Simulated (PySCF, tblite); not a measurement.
**C₅H₁₃BNP: geometry, infrared bands and NMR shifts**

Wanted: the infrared bands and NMR shifts of C₅H₁₃BNP (`C=CCC(=C)[B@H-]([NH3+])P`), by calculation.

Computed with tblite 0.8.0 and PySCF 2.14.0, with density-fitted response routines of our own, on a single molecule in the gas phase. Atoms are numbered from 0 throughout.

## 1. The molecule as given

21 atoms, charge 0, multiplicity 1; geometry from: force field or distance geometry start.

Bonds of the start (Å): C0–C1 1.34, C1–C2 1.47, C2–C3 1.51, C3–C4 1.32, C3–B5 1.59, B5–N6 1.54, B5–P7 1.94, C0–H8 1.07, C0–H9 1.09, C1–H10 1.08, C2–H11 1.11, C2–H12 1.10, C4–H13 1.09, C4–H14 1.10, B5–H15 1.18, N6–H16 1.04, N6–H17 1.04, N6–H18 1.05, P7–H19 1.45, P7–H20 1.45.

## 2. Optimising the geometry with GFN2-xTB

The job: settings as JSON, then the geometry in Å.

```
{"job": {"kind": "relax", "xc": "GFN2-xTB", "basis": "xTB"}, "charge": 0, "multiplicity": 1}
C      3.099400     0.470000     0.816500
C      1.957200    -0.220600     0.777700
C      1.315600    -0.429100    -0.529900
C     -0.052200     0.193700    -0.437200
C     -0.414700     1.184200    -1.232500
B     -1.061400    -0.371800     0.659400
N     -1.765000    -1.580500     0.026400
P     -2.340700     0.981500     1.193500
H      3.659400     0.680900     1.705700
H      3.466500     0.857800    -0.128000
H      1.584400    -0.606600     1.715700
H      1.896500     0.146400    -1.279200
H      1.255300    -1.489900    -0.819800
H      0.244400     1.594200    -1.998600
H     -1.431800     1.575600    -1.083200
H     -0.441600    -0.786900     1.579200
H     -1.294600    -2.473700     0.286900
H     -1.693700    -1.474600    -1.003400
H     -2.749500    -1.566900     0.383000
H     -3.486000     1.021700     0.312600
H     -1.756300     2.311600     1.209400
```

Started as:

```console
$ OMP_NUM_THREADS=1 python probes_run.py task.json out
```

The driver reads the jobs from task.json and runs them one after another.

The log of the run:

```text
step      E/eV     max force
  0    -649.79154    2.498
  1    -650.08311    1.980
  2    -650.33333    1.256
  3    -650.49814    1.128
  4    -650.65180    0.999
  5    -650.70481    0.644
  6    -650.75029    0.515
  7    -650.77105    0.380
  8    -650.78758    0.380
  9    -650.80691    0.378
 10    -650.82732    0.317
 11    -650.84331    0.258
 12    -650.85425    0.294
 13    -650.86340    0.236
 14    -650.87102    0.208
 15    -650.87662    0.161
 16    -650.88048    0.121
 17    -650.88359    0.125
 18    -650.88655    0.125
 19    -650.88945    0.132
 20    -650.89236    0.108
 21    -650.89539    0.129
 22    -650.89839    0.143
 23    -650.90103    0.131
 24    -650.90329    0.107
 25    -650.90561    0.101
 26    -650.90844    0.123
 27    -650.91184    0.135
 28    -650.91526    0.187
 29    -650.91819    0.173
 30    -650.92057    0.109
 31    -650.92270    0.108
 32    -650.92465    0.094
 33    -650.92629    0.123
 34    -650.92773    0.107
 35    -650.92928    0.104
 36    -650.93109    0.105
 37    -650.93296    0.094
 38    -650.93471    0.110
 39    -650.93635    0.090
 40    -650.93800    0.101
 41    -650.93963    0.104
 42    -650.94136    0.088
 43    -650.94315    0.087
 44    -650.94470    0.102
 45    -650.94738    0.129
 46    -650.95025    0.131
 47    -650.95295    0.140
 48    -650.95507    0.131
 49    -650.95640    0.141
 50    -650.95865    0.101
 51    -650.96064    0.079
 52    -650.96223    0.093
 53    -650.96363    0.108
 54    -650.96528    0.098
 55    -650.96749    0.101
 56    -650.96964    0.104
 57    -650.97165    0.120
 58    -650.97382    0.105
 59    -650.97596    0.095
 60    -650.97741    0.101
 61    -650.97844    0.110
 62    -650.97933    0.081
 63    -650.98015    0.076
 64    -650.98062    0.062
 65    -650.98117    0.045
 66    -650.98155    0.036
 67    -650.98195    0.033
 68    -650.98233    0.036
 69    -650.98267    0.040
 70    -650.98293    0.036
 71    -650.98317    0.033
 72    -650.98342    0.032
 73    -650.98367    0.038
 74    -650.98387    0.029
 75    -650.98404    0.027
 76    -650.98422    0.030
 77    -650.98448    0.034
 78    -650.98478    0.035
 79    -650.98504    0.032
 80    -650.98522    0.032
 81    -650.98539    0.030
 82    -650.98559    0.034
 83    -650.98582    0.030
 84    -650.98601    0.023
 85    -650.98614    0.029
 86    -650.98626    0.029
 87    -650.98645    0.037
 88    -650.98674    0.041
 89    -650.98709    0.040
 90    -650.98746    0.043
 91    -650.98785    0.038
 92    -650.98831    0.044
 93    -650.98882    0.051
 94    -650.98930    0.052
 95    -650.98973    0.047
 96    -650.99015    0.059
 97    -650.99056    0.046
 98    -650.99093    0.041
 99    -650.99128    0.038
100    -650.99157    0.038
101    -650.99187    0.031
102    -650.99214    0.028
103    -650.99238    0.036
104    -650.99266    0.043
105    -650.99308    0.052
106    -650.99354    0.047
107    -650.99385    0.033
108    -650.99397    0.028
109    -650.99408    0.018
110    -650.99416    0.017
111    -650.99424    0.018
112    -650.99429    0.015
113    -650.99432    0.015
114    -650.99436    0.016
115    -650.99440    0.015
116    -650.99444    0.015
117    -650.99448    0.011
118    -650.99451    0.013
119    -650.99454    0.013
120    -650.99459    0.017
121    -650.99464    0.024
122    -650.99469    0.014
123    -650.99474    0.014
124    -650.99479    0.015
125    -650.99485    0.016
126    -650.99491    0.018
127    -650.99496    0.020
128    -650.99501    0.020
129    -650.99507    0.018
130    -650.99513    0.022
131    -650.99521    0.025
132    -650.99528    0.020
133    -650.99535    0.016
134    -650.99541    0.014
135    -650.99546    0.014
136    -650.99550    0.015
137    -650.99554    0.017
138    -650.99559    0.019
139    -650.99565    0.019
140    -650.99573    0.022
141    -650.99583    0.023
142    -650.99596    0.026
143    -650.99611    0.029
144    -650.99626    0.029
145    -650.99643    0.027
146    -650.99660    0.031
147    -650.99678    0.028
148    -650.99698    0.030
149    -650.99723    0.038
150    -650.99753    0.040
151    -650.99799    0.054
152    -650.99879    0.082
153    -650.99946    0.159
154    -651.00114    0.109
155    -651.00191    0.145
156    -651.00382    0.192
157    -651.00429    0.119
158    -651.00740    0.109
159    -651.00859    0.188
160    -651.01016    0.243
161    -651.01249    0.180
162    -651.01594    0.144
163    -651.02044    0.162
164    -651.02148    0.379
165    -651.02369    0.311
166    -651.02820    0.248
167    -651.03377    0.137
168    -651.03658    0.169
169    -651.04270    0.148
170    -651.04719    0.156
171    -651.04338    0.321
172    -651.04950    0.156
173    -651.05069    0.143
174    -651.05252    0.172
175    -651.05462    0.115
176    -651.05710    0.095
177    -651.06027    0.089
178    -651.06106    0.068
179    -651.06220    0.078
180    -651.06278    0.055
181    -651.06317    0.066
182    -651.06356    0.057
183    -651.06386    0.056
184    -651.06409    0.044
185    -651.06439    0.058
186    -651.06491    0.065
187    -651.06567    0.075
188    -651.06651    0.058
189    -651.06719    0.063
190    -651.06795    0.060
191    -651.06898    0.107
192    -651.07039    0.142
193    -651.07191    0.122
194    -651.07340    0.088
195    -651.07471    0.106
196    -651.07655    0.148
197    -651.07867    0.159
198    -651.08004    0.091
199    -651.08103    0.087
200    -651.08201    0.087
201    -651.08304    0.107
202    -651.08448    0.074
203    -651.08543    0.070
204    -651.08625    0.076
205    -651.08688    0.069
206    -651.08742    0.093
207    -651.08804    0.068
208    -651.08909    0.076
209    -651.08999    0.074
210    -651.09123    0.099
211    -651.09221    0.093
212    -651.09319    0.068
213    -651.09360    0.072
214    -651.09425    0.071
215    -651.09479    0.041
216    -651.09523    0.034
217    -651.09564    0.038
218    -651.09600    0.040
219    -651.09636    0.047
220    -651.09671    0.039
221    -651.09698    0.041
222    -651.09721    0.029
223    -651.09740    0.037
224    -651.09758    0.030
225    -651.09774    0.030
226    -651.09795    0.029
227    -651.09827    0.044
228    -651.09879    0.051
229    -651.09950    0.062
230    -651.10033    0.072
231    -651.10130    0.085
232    -651.10190    0.105
233    -651.10271    0.075
234    -651.10350    0.047
235    -651.10414    0.051
236    -651.10450    0.052
237    -651.10492    0.055
238    -651.10518    0.034
239    -651.10537    0.040
240    -651.10562    0.041
241    -651.10585    0.032
242    -651.10604    0.032
243    -651.10617    0.028
244    -651.10630    0.028
245    -651.10643    0.027
246    -651.10656    0.030
247    -651.10669    0.027
248    -651.10679    0.023
249    -651.10690    0.025
250    -651.10698    0.025
251    -651.10713    0.031
252    -651.10727    0.026
253    -651.10740    0.023
254    -651.10751    0.026
255    -651.10764    0.028
256    -651.10780    0.030
257    -651.10795    0.035
258    -651.10804    0.034
259    -651.10814    0.017
260    -651.10819    0.012
261    -651.10824    0.017
262    -651.10829    0.013
263    -651.10832    0.013
264    -651.10835    0.013
265    -651.10839    0.012
266    -651.10843    0.016
267    -651.10846    0.016
268    -651.10849    0.012
269    -651.10851    0.011
270    -651.10852    0.007
```

Relaxation path: (not every step is listed)

```tsv
step	energy from step 0 (eV)	largest force (eV/Å)
0	0.0000	2.4980
1	-0.2916	1.9803
2	-0.5418	1.2564
3	-0.7066	1.1278
4	-0.8603	0.9995
5	-0.9133	0.6439
6	-0.9587	0.5150
7	-0.9795	0.3803
8	-0.9960	0.3803
33	-1.1347	0.1230
58	-1.1823	0.1054
83	-1.1943	0.0304
108	-1.2024	0.0281
133	-1.2038	0.0161
158	-1.2159	0.1086
183	-1.2723	0.0558
208	-1.2976	0.0756
233	-1.3112	0.0753
258	-1.3165	0.0337
265	-1.3168	0.0122
266	-1.3169	0.0164
267	-1.3169	0.0164
268	-1.3169	0.0122
269	-1.3170	0.0112
270	-1.3170	0.0073
```

Distances of close pairs at the start and the end, largest changes first:

```tsv
bond	before (Å)	after (Å)	change (Å)
B5–N6	1.535	1.642	+0.107
P7–H20	1.453	1.379	-0.074
P7–H19	1.445	1.387	-0.058
B5–P7	1.937	1.993	+0.055
N6–H18	1.047	1.017	-0.031
N6–H16	1.043	1.016	-0.027
C1–C2	1.471	1.496	+0.025
N6–H17	1.038	1.017	-0.021
```

The next job starts from the end point, and lists it.

## 3. Infrared spectrum with GFN2-xTB

The job: settings as JSON, then the geometry in Å.

```
{"job": {"kind": "ir", "xc": "GFN2-xTB", "basis": "xTB"}, "charge": 0, "multiplicity": 1}
C      2.745472     1.200955     0.951541
C      1.898082     0.189562     0.954279
C      1.456810    -0.546569    -0.271186
C      0.002276    -0.247349    -0.566305
C     -0.292673     0.371135    -1.705603
B     -1.082971    -0.677288     0.527780
N     -2.409719    -1.212543    -0.278214
P     -1.792794     0.852622     1.589001
H      3.023383     1.718499     1.854549
H      3.201522     1.556027     0.041434
H      1.446010    -0.146059     1.878099
H      2.085186    -0.265340    -1.119375
H      1.561391    -1.621654    -0.094165
H      0.460770     0.660648    -2.423060
H     -1.301772     0.650431    -1.980066
H     -0.755548    -1.561368     1.252927
H     -2.207837    -2.082605    -0.761893
H     -2.663216    -0.497355    -0.955438
H     -3.170273    -1.342661     0.383666
H     -1.593950     1.842942     0.638393
H     -0.619067     1.174913     2.237867
```

The log of the run:

```text
mode    cm-1     km/mol
  1      31.4      2.59
  2      50.5      4.60
  3      82.0      2.37
  4     104.9      8.75
  5     134.0      0.98
  6     158.5      3.82
  7     197.8      2.50
  8     222.6     23.74
  9     250.0     13.34
 10     338.6      7.41
 11     415.1      0.26
 12     450.1      0.17
 13     496.8      2.37
 14     556.1      2.42
 15     629.6     13.89
 16     645.5     22.15
 17     680.1     18.21
 18     701.0     12.44
 19     724.2      8.34
 20     770.5     39.30
 21     831.5     29.08
 22     854.2     10.19
 23     879.8     22.27
 24     886.8     15.69
 25     925.6      1.64
 26     954.7      1.55
 27     984.5      2.31
 28    1017.0     97.19
 29    1026.4     22.80
 30    1063.2    104.20
 31    1100.6      9.66
 32    1163.2     15.01
 33    1189.0      9.23
 34    1220.6     17.05
 35    1235.0    235.73
 36    1264.7      0.46
 37    1301.5      2.75
 38    1417.3      3.44
 39    1442.3      4.26
 40    1469.2      5.45
 41    1475.7     41.75
 42    1482.9     51.21
 43    1674.4     11.08
 44    1718.4     14.98
 45    2285.1    198.69
 46    2400.3    164.70
 47    2471.7    163.64
 48    2933.4     49.80
 49    2965.7     48.44
 50    3030.2    105.69
 51    3059.3     26.45
 52    3067.9     78.77
 53    3093.1     29.76
 54    3116.4     62.20
 55    3381.0     16.16
 56    3397.4     26.83
 57    3411.1     15.61
```

The strongest bands and the atoms that carry them (share of the mass-weighted mode):

```tsv
cm⁻¹	km/mol	atoms
1017	97.2	H15 65 %, B5 18 %
1063	104.2	H15 62 %, B5 10 %
1235	235.7	H17 29 %, H18 27 %, H16 25 %, N6 13 %
2285	198.7	H19 79 %, H20 18 %
2400	164.7	H20 79 %, H19 18 %
2472	163.6	H15 93 %
3030	105.7	H14 92 %
3068	78.8	H13 91 %
```

## 4. Nuclear shieldings: PBE0/pcSseg-1

Settings changed since step 3:

```diff
@@ -1,2 +1,2 @@
-{"job": {"kind": "ir", "xc": "GFN2-xTB", "basis": "xTB"}, "charge": 0, "multiplicity": 1}
+{"job": {"kind": "nmr", "xc": "PBE0", "basis": "pcSseg-1"}, "charge": 0, "multiplicity": 1}
 C      2.745472     1.200955     0.951541
```

Method: GIAO PBE0/pcSseg-1 NMR shielding, non-relativistic, gas phase.

The log of the run:

```text
coarse grid: 17264 points
cycle   1  E = -618.6327228492  dE =  7.896e-01  |g| = 4.952e-01  |ddm| = 3.980e+00
cycle   2  E = -618.6328969028  dE = -1.741e-04  |g| = 5.149e-01  |ddm| = 1.273e+00
cycle   3  E = -618.7072487049  dE = -7.435e-02  |g| = 1.061e-01  |ddm| = 7.422e-01
cycle   4  E = -618.7095920124  dE = -2.343e-03  |g| = 4.995e-02  |ddm| = 1.434e-01
cycle   5  E = -618.7101885076  dE = -5.965e-04  |g| = 1.063e-02  |ddm| = 5.100e-02
cycle   6  E = -618.7102191811  dE = -3.067e-05  |g| = 3.418e-03  |ddm| = 1.951e-02
cycle   7  E = -618.7102217441  dE = -2.563e-06  |g| = 1.000e-03  |ddm| = 3.787e-03
final grid: 160008 points
cycle   8  E = -618.7547115797  dE = -7.610e-05  |g| = 9.749e-03  |ddm| = 5.552e-02
cycle   9  E = -618.7547020201  dE =  9.560e-06  |g| = 1.157e-02  |ddm| = 2.182e-02
cycle  10  E = -618.7547361917  dE = -3.417e-05  |g| = 1.657e-03  |ddm| = 1.275e-02
cycle  11  E = -618.7547368470  dE = -6.553e-07  |g| = 4.512e-04  |ddm| = 1.759e-03
cycle  12  E = -618.7547368942  dE = -4.724e-08  |g| = 1.489e-04  |ddm| = 5.323e-04
cycle  13  E = -618.7547368994  dE = -5.185e-09  |g| = 3.742e-05  |ddm| = 1.735e-04
cycle  14  E = -618.7547368998  dE = -3.379e-10  |g| = 1.074e-05  |ddm| = 5.184e-05
converged SCF energy = -618.7547368998

GIAO shielding tensors (ppm)
atom      isotropic    diamagn.    paramagn.     s11        s22        s33       span
  0 C       68.463     253.662    -185.200    -40.725     88.232    157.881    198.607
  1 C       37.769     258.435    -220.666    -88.527     40.512    161.320    249.847
  2 C      130.951     245.905    -114.954    114.672    129.338    148.843     34.170
  3 C        7.875     262.446    -254.571   -128.228    -19.401    171.254    299.482
  4 C       75.678     256.684    -181.006    -28.739    103.999    151.774    180.513
  5 B      118.348     192.704     -74.357    109.532    115.745    129.766     20.234
  6 N      212.290     318.219    -105.929    189.914    217.427    229.527     39.613
  7 P      514.559     969.356    -454.796    394.447    546.174    603.056    208.610
  8 H       26.534      29.518      -2.984     23.535     25.317     30.751      7.216
  9 H       26.375      31.837      -5.462     23.176     25.543     30.405      7.229
 10 H       25.128      33.401      -8.273     21.509     24.436     29.439      7.931
 11 H       28.885      33.769      -4.884     25.848     28.741     32.066      6.218
 12 H       28.433      31.048      -2.615     25.860     27.335     32.105      6.245
 13 H       26.364      33.781      -7.418     23.771     25.112     30.209      6.438
 14 H       27.143      34.981      -7.839     24.206     25.418     31.804      7.598
 15 H       29.060      33.212      -4.152     26.061     29.380     31.740      5.678
 16 H       28.665      30.077      -1.412     22.303     24.693     38.999     16.695
 17 H       28.338      32.150      -3.813     22.852     26.265     35.897     13.045
 18 H       28.518      28.917      -0.399     21.994     25.617     37.943     15.949
 19 H       30.886      32.879      -1.993     27.239     29.165     36.256      9.017
 20 H       29.939      32.497      -2.558     25.327     28.498     35.992     10.665
```

It took 73 s on 1 thread of Arm Neoverse N1, shared host; peak memory 1 GiB.

The references, computed at this level on geometries of the same kind, shield at (ppm): ¹H TMS 31.72, ¹³C TMS 186.9, ¹⁵N NH3 267.7, ³¹P H3PO4 318.4, ¹¹B BF3·OEt2 100.1. Their shielding less the atom's gives the shift. The references are single molecules in the gas phase, so shifts against H2O, NH3, PH3, H3PO4 or CFCl3 are not on the usual liquid scales and can be off by tens of ppm. Atoms listed in one row are averaged.

```tsv
atoms	environment	σ (ppm)	δ (ppm)	δ scaled to CDCl3
C3	fully substituted alkene carbon	7.9	179.1	172.8
C1	alkene CH	37.8	149.2	143.7
C0	terminal =CH2 carbon	68.5	118.5	113.7
C4	terminal =CH2 carbon	75.7	111.2	106.7
C2	allylic sp3 CH2	131.0	56.0	52.7
H10	hydrogen on an alkene CH	25.13	6.59	6.32
H13	hydrogen on a terminal =CH2 carbon	26.36	5.35	5.15
H9	hydrogen on a terminal =CH2 carbon	26.37	5.34	5.14
H8	hydrogen on a terminal =CH2 carbon	26.53	5.18	4.99
H14	hydrogen on a terminal =CH2 carbon	27.14	4.57	4.42
H12	hydrogen on an allylic sp3 CH2	28.43	3.28	3.20
H16, H17, H18	hydrogen on a donor nitrogen of a Lewis adduct	28.51	3.21	–
H11	hydrogen on an allylic sp3 CH2	28.89	2.83	2.78
H15	hydrogen on a boron bonded to C, N, P	29.06	2.66	–
H19, H20	hydrogen on a phosphorus bonded to B	30.41	1.30	–
B5	boron bonded to C, N, P, H	118.3	-18.3	–
N6	donor nitrogen of a Lewis adduct	212.3	55.4	–
P7	phosphorus bonded to B, 2 H	514.6	-196.2	–
```

The scaled column applies a straight-line fit of computed shieldings to shifts measured in CDCl3 (root-mean-square error 0.16 ppm for H, 1.9 ppm for C).

The run also stored atomic charges by several schemes (e):

```tsv
atoms	Mulliken	IAO	Hirshfeld	ESP fit
C0	-0.14	-0.33	-0.11	-0.56
C1	-0.25	-0.12	-0.03	-0.07
C2	-0.09	-0.25	-0.07	0.04
C3	-0.42	-0.07	-0.06	-0.29
C4	-0.15	-0.36	-0.14	-0.53
B5	-0.02	-0.22	-0.02	0.80
N6	-0.34	-0.41	-0.08	-0.90
P7	-0.14	-0.04	-0.09	-0.71
```

Mayer bond orders: C0–C1 1.99, C1–C2 1.03, C2–C3 1.03, C3–C4 1.94, C3–B5 0.86, B5–N6 0.59, B5–P7 1.03.

## 5. Summary of results

| quantity | value |
| --- | --- |
| strongest single infrared mode (GFN2-xTB) | 1235 cm⁻¹, 236 km/mol |
| zero-point energy (GFN2-xTB) | 107.0 kcal/mol |
| ¹³C shifts against TMS (PBE0/pcSseg-1) | 179.1, 149.2, 118.5, 111.2, 56.0 ppm |
| ¹H shifts against TMS (PBE0/pcSseg-1, means over atoms taken as alike) | 6.59, 5.35, 5.34, 5.18, 4.57, 3.28, 3.21, 2.83, 2.66, 1.30 ppm |
| ¹¹B shifts against BF3·OEt2 (PBE0/pcSseg-1) | -18.3 ppm |
| ¹⁵N shifts against NH3 (PBE0/pcSseg-1) | 55.4 ppm |
| ³¹P shifts against H3PO4 (PBE0/pcSseg-1) | -196.2 ppm |

**Reading.** Over 270 steps the energy fell by 1.317 eV; of the close pairs, B5–N6 changed most, 1.535 to 1.642 Å. No mode is imaginary among the 57: a minimum at this level. The strongest single mode, at 1235 cm⁻¹, moves mainly H17, H18 and H16. GFN2-xTB is a fitted tight-binding method: band positions and strengths are rough. Its intensities can rank the bands wrongly. H10 (hydrogen on an alkene CH) lies farthest downfield among hydrogen, at 6.59 ppm; attached to an sp2 carbon and in the plane of the double bond. At PBE0/pcSseg-1: Shielding is most anisotropic at C3 (span 299 ppm, paramagnetic term -255 ppm).
